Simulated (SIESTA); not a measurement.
The system is YNiI.

```
Y Ni I
1.0
     4.55976    0.00000    0.00000
    -2.27988    3.94887    0.00000
     0.00000    0.00000    4.69412
Y Ni I
1 1 1
Direct
  0.00000 0.00000 0.00000
  0.33333 0.66667 0.50000
  0.66667 0.33333 0.50000
```

The cell was built by a generator and needn't be a form met in nature.

```yaml
Program: SIESTA 5.4.2
Task: relaxation of cell and atoms
Functional: PBE
Potentials_or_basis: PseudoDojo 0.4 standard (PBE files)
Basis: DZP (energy shift 0.002 Ry; radii capped at 9.5 bohr)
Grid_cutoff: 800 Ry
Energy_shift: 0.002 Ry
k_mesh: 5 × 5 × 4
Occupations: fermi-dirac, width 0.05 eV
Spin: collinear spin, ferromagnetic start
Starting_moments: "[0.0, 1.0, 0.0] μB"
```

At the start: pressure -9.1 GPa; volume 28.17 Å³/atom.

Task: Where does the relaxation end?

Result: Over 11 steps the energy falls by 263.8 meV/atom and the volume is 21.70 Å³/atom (-23.0 %); space group P-6m2 (No. 187, to 0.05 Å); moment 0.00 μB per cell.

Step by step:
| step | energy change (eV) | largest force (eV/Å) | pressure (GPa) | volume (Å³) |
| --- | --- | --- | --- | --- |
| 1 | 0.0000 | 0.0000 | -9.12 | 84.52 |
| 2 | -0.1074 | 0.0000 | -8.65 | 82.61 |
| 3 | -0.6300 | 0.0001 | -2.17 | 68.72 |
| 4 | -0.6507 | 0.0001 | 1.40 | 65.19 |
| 5 | -0.6590 | 0.0001 | 0.32 | 66.07 |
| 6 | -0.6722 | 0.0000 | -0.48 | 66.63 |
| 7 | -0.7164 | 0.0001 | -1.78 | 67.36 |
| 8 | -0.7701 | 0.0003 | -2.03 | 67.12 |
| 9 | -0.7862 | 0.0005 | -0.83 | 66.04 |
| 10 | -0.7897 | 0.0005 | -0.59 | 65.71 |
| 11 | -0.7913 | 0.0002 | 0.00 | 65.11 |

Final structure:
```
CELL_PARAMETERS angstrom
4.44801 -0.00010 0.00000
-2.22409 3.85204 0.00000
0.00000 0.00000 3.80002
ATOMIC_POSITIONS crystal
Y 0.00000 0.00000 0.00000
Ni 0.33334 0.66666 0.50000
I 0.66666 0.33334 0.50000
```

Caveat: semicore shells carry a single zeta, which can move pressures by several GPa and volumes by a few percent; the volume moved by over 15 %; the basis of atomic orbitals isn't converged, which shifts pressures, moduli and gaps.

The PBE cell relaxation behind this (3 atoms in its input) needed 31 min of wall time on one thread of AMD EPYC 7B13 (Zen 3). The host was shared, so the time is rough.
